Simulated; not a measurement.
# CsAgBi (element-swapped structure): how the settings move a single-point run

How sensitive is a single-point run of CsAgBi (element-swapped structure) to its settings? A reference run comes first, then four runs with altered input.

Program: an electronic-structure code. Level of theory: reference: DFT r2SCAN, plane waves, PAW, scalar-relativistic, no spin polarisation. These are calculated values, not measurements.

## Step 1: Starting point

It takes space group P6_3/mmc (No. 194, hexagonal). The conventional cell has a = 5.181 Å, b = 5.181 Å, c = 9.566 Å, α = 90.00°, β = 90.00°, γ = 120.00°. Around Bi (site symmetry -6m2) lie 3 Cs at 2.99 Å. Cs (site symmetry -6m2) is surrounded by 3 Bi at 2.99 Å. Ag (site symmetry -3m) has 6 Bi at 3.83 Å and 6 Cs at 3.83 Å as nearest neighbours.

Structure file:

```
Bi Cs Ag
1.0
     2.59035    4.48661    0.00000
    -2.59035    4.48661    0.00000
     0.00000    0.00000    9.56646
Bi Cs Ag
2 2 2
Direct
  0.33330 0.33340 0.75000
  0.66660 0.66670 0.25000
  0.33330 0.33340 0.25000
  0.66660 0.66670 0.75000
  0.00000 0.00000 0.00000
  0.00000 0.00000 0.50000
```

## Step 2: Baseline

input.yaml reads:

```yaml
crystal:
  lattice:
    - [2.590351, 4.486615, 0.0]
    - [-2.590351, 4.486615, 0.0]
    - [0.0, 0.0, 9.566463]
  atoms:
    - { symbol: Bi, position: [0.3333, 0.3334, 0.75] }
    - { symbol: Bi, position: [0.6666, 0.6667, 0.25] }
    - { symbol: Cs, position: [0.3333, 0.3334, 0.25] }
    - { symbol: Cs, position: [0.6666, 0.6667, 0.75] }
    - { symbol: Ag, position: [0.0, 0.0, 0.0] }
    - { symbol: Ag, position: [0.0, 0.0, 0.5] }
  symmetry: { tolerance: 0.0003 }
kpoints:
  mp_grid: { grid: [4, 4, 2], shift: [0, 0, 0] }
magnetization:
  spin_polarized: false
scf:
  occupations: { method: fermi_dirac }
hamiltonian:
  pseudopotentials: { kind: paw }
  xc: r2scan
basis:
  ecutwfc: 500
output:
  forces: true
  stress: true
  eigenvalues: true
```

On the command line:

```console
$ dft run input.yaml --threads 1 --pin off --max-ram 2560MiB --backend cpu --events-out ev --progress --plain --runs-dir out
```

The program printed, shortened:

```text
Warning: the atoms were moved onto the symmetric positions of the space group found under crystal.symmetry.tolerance 3.0e-4 (fractional; no operation is sought that the atoms, as they stand in a round, miss by more than twice it, and no atom is moved by as much as it), and the run uses [...]
Warning: RAYON_NUM_THREADS=1 ignored (pool sized by the plan → 1); use --threads N
[...]
Pseudopotentials: kind: paw
Pseudopotential: Bi, paw, valence charge 15, recommended cutoff 500 eV (meta_gga), Bi.paw
Pseudopotential: Cs, paw, valence charge 9, recommended cutoff 500 eV (meta_gga), Cs.paw
Pseudopotential: Ag, paw, valence charge 19, recommended cutoff 500 eV (meta_gga), Ag.paw
Functional definition: r2SCAN
[...]
Crystal: 6 atoms, lattice volume = 222.361 Å³
Basis set: ecut = 500 eV, 5675 PW (Γ), exchange–correlation on 160×160×288 points (64 copies of the dense FFT grid, shifted against one another)
Bands: 52, of which v1, the nominal top of the filled ones, is band 43 counted from 1 (42 counted from 0)
Symmetry: 24 space group operations
Space group: P63/mmc (ITA 194), of the structure as read, at distance tolerance 1.8e-3 Å
k-points: 8 of 32
[...]
SCF iter   1: F=—  HF=-51395.730178 eV  |F-HF|=—  |Δ(HF+E_count)|=         —  Δρ=6.48e-3  dr2=1.31e-1  dr2_τ=6.65e-3  ethr=1.77e-3  ⟨swp⟩=8.6  Hψ=1811  notcnv=0  defer=5
[...]
SCF iter   8: F=-51395.772637 eV  HF=-51395.772637 eV  |F-HF|=5.87e-9  |Δ(HF+E_count)|=   4.27e-7  Δρ=3.39e-6  dr2=3.89e-8  dr2_τ=8.25e-10  ethr=1.16e-10  ⟨swp⟩=12.1  Hψ=2188  notcnv=0
[...]
SCF converged after 8 iterations
Free energy (F): -51395.772637 eV
[...]
E sigma→0 (E₀):  -51395.684694 eV
Entropy (-TS):   -0.175886 eV (-29.314 meV/atom)
Fermi energy:    7.618662 eV
[...]
--- Forces (eV/Å), atoms counted from 1 ---
  atom   1  Bi     0.00000000    -0.00000000     0.00000000
  atom   2  Bi    -0.00000000     0.00000000     0.00000000
  atom   3  Cs     0.00000000    -0.00000000     0.00000000
  atom   4  Cs    -0.00000000     0.00000000     0.00000000
  atom   5  Ag     0.00000000     0.00000000    -0.00000000
  atom   6  Ag     0.00000000    -0.00000000     0.00000000
[...]
--- Stress (GPa, compression-positive) ---
       10.783501       0.000000       0.000000
        0.000000      10.783501      -0.000000
        0.000000      -0.000000      -5.352343
  P = ⅓ Tr σ = 5.4049 GPa (54.049 kbar)
--- Band table (eV; the first three rows and the last of 8) ---
[...]
```

Wall time 14 s (1 thread of Arm Neoverse V2, shared host); peak memory 1 GiB.

## Step 3: Variant: accuracy low

Changes to input.yaml since step 2:

```diff
@@ -28 +28,6 @@
   eigenvalues: true
+  write_density: true
+  write_potential: true
+  elf: true
+  volumetric_format: npy
+accuracy: low
```

On the command line:

```console
$ dft run input.yaml --threads 1 --pin off --max-ram 2560MiB --backend cpu --events-out ev --progress --plain --runs-dir out
```

The program printed, shortened:

```text
Warning: the atoms were moved onto the symmetric positions of the space group found under crystal.symmetry.tolerance 3.0e-4 (fractional; no operation is sought that the atoms, as they stand in a round, miss by more than twice it, and no atom is moved by as much as it), and the run uses [...]
settings of this run that can trade accuracy for cost: accuracy: low. Do not mix this run's numbers with those of runs without the same settings; the input reference describes each key
Warning: RAYON_NUM_THREADS=1 ignored (pool sized by the plan → 1); use --threads N
[...]
[... 5 set-up lines as earlier in the session ...]
[...]
Crystal: 6 atoms, lattice volume = 222.361 Å³
[...]
SCF iter   8: F=-51395.772635 eV  HF=-51395.772635 eV  |F-HF|=5.78e-9  |Δ(HF+E_count)|=   4.27e-7  Δρ=3.39e-6  dr2=3.88e-8  dr2_τ=8.28e-10  ethr=1.16e-10  ⟨swp⟩=17.0  Hψ=3545  notcnv=0
[...]
SCF converged after 8 iterations
Free energy (F): -51395.772635 eV
[...]
E sigma→0 (E₀):  -51395.684692 eV
Entropy (-TS):   -0.175886 eV (-29.314 meV/atom)
Fermi energy:    7.618661 eV
[...]
--- Forces (eV/Å), atoms counted from 1 ---
  atom   1  Bi    -0.00000000    -0.00000000     0.00000000
  atom   2  Bi    -0.00000000     0.00000000     0.00000000
  atom   3  Cs     0.00000000    -0.00000000     0.00000000
  atom   4  Cs    -0.00000000     0.00000000     0.00000000
  atom   5  Ag     0.00000000     0.00000000     0.00000000
  atom   6  Ag     0.00000000    -0.00000000    -0.00000000
[...]
--- Stress (GPa, compression-positive) ---
       10.783497       0.000000      -0.000000
        0.000000      10.783497       0.000000
       -0.000000       0.000000      -5.352297
  P = ⅓ Tr σ = 5.4049 GPa (54.049 kbar)
--- Band table (eV; the first three rows and the last of 8) ---
[...]
settings of this run that can trade accuracy for cost: accuracy: low. Do not mix this run's numbers with those of runs without the same settings; the input reference describes each key
```

Wall time 15 s (1 thread of Arm Neoverse V2, shared host); peak memory 0.71 GiB.

Changing the accuracy level leaves the energy as it was (0.0 meV/atom).

## Step 4: Changing settings: mp_grid.grid [5, 5, 2]

Changes to input.yaml since step 2:

```diff
@@ -14,3 +14,3 @@
 kpoints:
-  mp_grid: { grid: [4, 4, 2], shift: [0, 0, 0] }
+  mp_grid: { grid: [5, 5, 2], shift: [0, 0, 0] }
 magnetization:
@@ -28 +28,5 @@
   eigenvalues: true
+  write_density: true
+  write_potential: true
+  elf: true
+  volumetric_format: npy
```

On the command line:

```console
$ dft run input.yaml --threads 1 --pin off --max-ram 2560MiB --backend cpu --events-out ev --progress --plain --runs-dir out
```

The program printed, shortened:

```text
Warning: the atoms were moved onto the symmetric positions of the space group found under crystal.symmetry.tolerance 3.0e-4 (fractional; no operation is sought that the atoms, as they stand in a round, miss by more than twice it, and no atom is moved by as much as it), and the run uses [...]
Warning: RAYON_NUM_THREADS=1 ignored (pool sized by the plan → 1); use --threads N
[...]
[... 5 set-up lines as earlier in the session ...]
[...]
Crystal: 6 atoms, lattice volume = 222.361 Å³
Basis set: ecut = 500 eV, 5675 PW (Γ), exchange–correlation on 160×160×288 points (64 copies of the dense FFT grid, shifted against one another)
Bands: 52, of which v1, the nominal top of the filled ones, is band 43 counted from 1 (42 counted from 0)
[... 1 set-up line as earlier in the session ...]
[...]
k-points: 10 of 50
[...]
SCF iter   1: F=—  HF=-51395.778554 eV  |F-HF|=—  |Δ(HF+E_count)|=         —  Δρ=6.51e-3  dr2=1.31e-1  dr2_τ=6.45e-3  ethr=1.77e-3  ⟨swp⟩=8.8  Hψ=2267  notcnv=0  defer=9
[...]
SCF iter   7: F=-51395.816986 eV  HF=-51395.816986 eV  |F-HF|=5.12e-8  |Δ(HF+E_count)|=   1.08e-6  Δρ=5.32e-6  dr2=5.16e-8  dr2_τ=3.66e-9  ethr=1.16e-10  ⟨swp⟩=15.8  Hψ=4727  notcnv=0
[...]
SCF converged after 7 iterations
Free energy (F): -51395.816986 eV
[...]
E sigma→0 (E₀):  -51395.756185 eV
Entropy (-TS):   -0.121603 eV (-20.267 meV/atom)
Fermi energy:    7.649999 eV
[...]
--- Forces (eV/Å), atoms counted from 1 ---
  atom   1  Bi    -0.00000000    -0.00000000     0.00000000
  atom   2  Bi    -0.00000000     0.00000000     0.00000000
  atom   3  Cs     0.00000000    -0.00000000     0.00000000
  atom   4  Cs    -0.00000000     0.00000000     0.00000000
  atom   5  Ag     0.00000000    -0.00000000     0.00000000
  atom   6  Ag     0.00000000     0.00000000    -0.00000000
[...]
--- Stress (GPa, compression-positive) ---
       10.676799       0.000000      -0.000000
        0.000000      10.676799       0.000000
       -0.000000       0.000000      -5.187637
  P = ⅓ Tr σ = 5.3887 GPa (53.887 kbar)
--- Band table (eV; the first three rows and the last of 10) ---
[...]
```

Run time: 19 s. Hardware: 1 thread of Arm Neoverse V2, shared host; peak memory 1 GiB.

Changing the k-point mesh moves the energy by -7.4 meV/atom. Sampling errors of the energy have no fixed sign.

## Step 5: Variant: hubbard.sites [{species: Ag, l: d, u_eff: 8.0}], hubbard.double_counting fll

Changes to input.yaml since step 2:

```diff
@@ -22,2 +22,3 @@
   xc: r2scan
+  hubbard: { sites: [{ species: Ag, l: d, u_eff: 8.0 }], double_counting: fll }
 basis:
@@ -28 +29,5 @@
   eigenvalues: true
+  write_density: true
+  write_potential: true
+  elf: true
+  volumetric_format: npy
```

On the command line:

```console
$ dft run input.yaml --threads 1 --pin off --max-ram 2560MiB --backend cpu --events-out ev --progress --plain --runs-dir out
```

The program printed, shortened:

```text
Warning: the atoms were moved onto the symmetric positions of the space group found under crystal.symmetry.tolerance 3.0e-4 (fractional; no operation is sought that the atoms, as they stand in a round, miss by more than twice it, and no atom is moved by as much as it), and the run uses [...]
Warning: RAYON_NUM_THREADS=1 ignored (pool sized by the plan → 1); use --threads N
Bi: projections on atomic orbitals take those of the free atom [Xe 4f14] 5d10 6s2 6p3, of charge +0.00 (hamiltonian.pseudopotentials.projection_atoms); the dataset's partial waves leave at most 4.7e-5 of an orbital's norm unspanned inside its sphere
Cs: projections on atomic orbitals take those of the free atom [Kr 4d10] 5s2 5p6 6s1, of charge +0.00 (hamiltonian.pseudopotentials.projection_atoms); the dataset's partial waves leave at most 8.5e-6 of an orbital's norm unspanned inside its sphere
[...]
SCF iter   1: F=—  HF=-51396.895931 eV  |F-HF|=—  |Δ(HF+E_count)|=         —  Δρ=2.88e-2  dr2=3.93e0  dr2_τ=8.13e-2  ethr=3.10e-3  ⟨swp⟩=8.8  Hψ=1706  notcnv=0  defer=3
[...]
SCF iter  10: F=-51395.603740 eV  HF=-51395.603740 eV  |F-HF|=1.20e-8  |Δ(HF+E_count)|=   9.33e-8  Δρ=2.58e-6  dr2=2.05e-8  dr2_τ=5.71e-10  ethr=1.16e-10  ⟨swp⟩=16.9  Hψ=3458  notcnv=0
[...]
SCF converged after 10 iterations
Free energy (F): -51395.603740 eV
[...]
E sigma→0 (E₀):  -51395.513996 eV
Entropy (-TS):   -0.179487 eV (-29.915 meV/atom)
Fermi energy:    7.607855 eV
[...]
--- Forces (eV/Å), atoms counted from 1 ---
  atom   1  Bi     0.00000000    -0.00000000     0.00000000
  atom   2  Bi     0.00000000     0.00000000     0.00000000
  atom   3  Cs     0.00000000    -0.00000000     0.00000000
  atom   4  Cs    -0.00000000     0.00000000     0.00000000
  atom   5  Ag     0.00000000    -0.00000000     0.00000000
  atom   6  Ag     0.00000000     0.00000000     0.00000000
[...]
--- Stress (GPa, compression-positive) ---
       11.098949       0.000000       0.000000
        0.000000      11.098949      -0.000000
        0.000000      -0.000000      -4.887091
  P = ⅓ Tr σ = 5.7703 GPa (57.703 kbar)
--- Band table (eV; the first three rows and the last of 8) ---
[...]
Occupation matrices written to <dir>
```

Wall time 20 s (1 thread of Arm Neoverse V2, shared host); peak memory 1.1 GiB.

Changing the Hubbard U moves the energy by +28.1 meV/atom, and the pressure goes from 5.4 to 5.8 GPa. The U term adds an energy of its own, so the shift says nothing about which run is better.

## Step 6: Changing settings: occupations.method methfessel_paxton, occupations.width 0.01

Changes to input.yaml since step 2:

```diff
@@ -18,3 +18,3 @@
 scf:
-  occupations: { method: fermi_dirac }
+  occupations: { method: methfessel_paxton, width: 0.01 }
 hamiltonian:
@@ -28 +28,5 @@
   eigenvalues: true
+  write_density: true
+  write_potential: true
+  elf: true
+  volumetric_format: npy
```

On the command line:

```console
$ dft run input.yaml --threads 1 --pin off --max-ram 2560MiB --backend cpu --events-out ev --progress --plain --runs-dir out
```

The program printed, shortened:

```text
Warning: the atoms were moved onto the symmetric positions of the space group found under crystal.symmetry.tolerance 3.0e-4 (fractional; no operation is sought that the atoms, as they stand in a round, miss by more than twice it, and no atom is moved by as much as it), and the run uses [...]
Warning: RAYON_NUM_THREADS=1 ignored (pool sized by the plan → 1); use --threads N
[...]
[... 5 set-up lines as earlier in the session ...]
[...]
Crystal: 6 atoms, lattice volume = 222.361 Å³
Basis set: ecut = 500 eV, 5675 PW (Γ), exchange–correlation on 160×160×288 points (64 copies of the dense FFT grid, shifted against one another)
Bands: 52, of which v1, the nominal top of the filled ones, is band 43 counted from 1 (42 counted from 0)
[... 1 set-up line as earlier in the session ...]
[...]
SCF converged after 16 iterations
Stability not checked: this state was not tested for a lower state beside it, because cold or Methfessel-Paxton smearing, or corrected tetrahedra, fill the levels in a way that the test cannot read (fill_not_monotonic; see scf.lower_state_search)
Free energy (F): -51395.654828 eV
[...]
E sigma→0 (E₀):  -51395.654714 eV
Entropy (-TS):   -0.000457 eV (-0.076 meV/atom)
Fermi energy:    7.566940 eV
[...]
--- Forces (eV/Å), atoms counted from 1 ---
  atom   1  Bi     0.00000000    -0.00000000     0.00000000
  atom   2  Bi     0.00000000     0.00000000     0.00000000
  atom   3  Cs     0.00000000     0.00000000     0.00000000
  atom   4  Cs    -0.00000000     0.00000000     0.00000000
  atom   5  Ag     0.00000000     0.00000000     0.00000000
  atom   6  Ag     0.00000000    -0.00000000    -0.00000000
[...]
--- Stress (GPa, compression-positive) ---
       10.972281       0.000000      -0.000000
        0.000000      10.972281       0.000000
       -0.000000       0.000000      -5.391613
  P = ⅓ Tr σ = 5.5176 GPa (55.176 kbar)
--- Band table (eV; the first three rows and the last of 8) ---
[...]
```

Run time: 29 s. Hardware: 1 thread of Arm Neoverse V2, shared host; peak memory 0.99 GiB.

Changing the smearing moves the energy by +5.0 meV/atom (σ→0 values).

## Step 7: All runs together

```
                                                                            run     ending                                         energy change  pressure (GPa)  gap (eV)  force (eV/Å)  cycles  time
                                                                      reference  converged                                                     0             5.4      0.00          0.00       8  14 s
                                                                1: accuracy low  converged                                          0.0 meV/atom             5.4      0.00          0.00       8  15 s
                                                      2: mp_grid.grid [5, 5, 2]  converged                                         -7.4 meV/atom             5.4      0.00          0.00       7  19 s
3: hubbard.sites [{species: Ag, l: d, u_eff: 8.0}], hubbard.double_counting fll  converged  +28.1 meV/atom (U changed: no physical gain or loss)             5.8      0.00          0.00      10  20 s
                4: occupations.method methfessel_paxton, occupations.width 0.01  converged                                   +5.0 meV/atom (σ→0)             5.5      0.00          0.00      16  29 s
```

Times don't compare one to one where runs were asked for different outputs or read a saved state (see the inputs); cycles may leave out searches for a lower state.

Residual by cycle in the longest SCF loop of each run; runs are numbered as in the table. The quantity is the density residual dr2, in eV.

```
cycle  reference    run 1   run 2   run 3    run 4
    1      0.131    0.131   0.131    3.93    0.141
    2     0.0522   0.0522  0.0565    1.24    0.118
    4    0.00188  0.00188  6.7e-4  0.0121   0.0438
    5     1.7e-4   1.7e-4  3.7e-5  0.0013   0.0339
    6     2.3e-5   2.3e-5  2.7e-6  1.1e-4   0.0173
    8     3.9e-8   3.9e-8       -  3.1e-6  0.00168
    9          -        -       -  3.6e-7   6.0e-4
   11          -        -       -       -   7.0e-5
   12          -        -       -       -   1.6e-5
   13          -        -       -       -   6.4e-6
   15          -        -       -       -   4.7e-7
   16          -        -       -       -   7.1e-8
```

**Reading.** A changed U is a change of model: its shifts are not errors of convergence.

Caveats on the reference run: its mesh is coarse for a cell with so small a gap or none; the structure is made up and not relaxed.
